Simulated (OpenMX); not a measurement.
HfGe:

```xyz
2
Lattice="3.9335 0.0000 0.0000 -1.9668 3.4065 0.0000 0.0000 0.0000 3.5096" Properties=species:S:1:pos:R:3 pbc="T T T"
Hf    0.0000    0.0000    1.7548
Ge    0.0000    2.2710    1.7548
```

The cell was built by a generator and needn't be a form met in nature.

Base run:

* Program: OpenMX 3.8.5
* Functional: PBE
* Potentials or basis: OpenMX 2013 PBE set, Hf7.0-s3p2d2f1, Ge7.0-s3p2d2, grid cutoff 400 Ry
* k mesh: 7 × 7 × 7
* Occupations: fermi-dirac, width 0.05 eV
* Spin: no spin polarisation

Its results: band gap on the k mesh none (metal or under the smearing width); pressure 39.3 GPa; largest force 0.013 eV/Å.

Question: The run is repeated on the same cell with these changes: dispersion from none to D4. What comes out?

Answer: Band gap on the k mesh none (metal or under the smearing width); pressure 37.4 GPa; largest force 0.013 eV/Å.

Dispersion adds attraction, which lowers the pressure at fixed volume and, as a term added to the energy, leaves the levels alone.

Caveats: the pressure on the cell as given is tens of GPa; the basis of atomic orbitals isn't converged, which shifts pressures, moduli and gaps; pairwise dispersion overbinds metals, which lowers pressure and volume (some runs).

Not every run made on this cell is shown here.

Wall times with 2 atoms in the input: PBE single point, 2.3 min; PBE+D4 single point, 2.3 min. They ran on one thread of Intel Xeon 6975P-C (Granite Rapids). The times give a sense of scale, and aren't a controlled comparison. The hosts were shared with other jobs, which can slow a run.
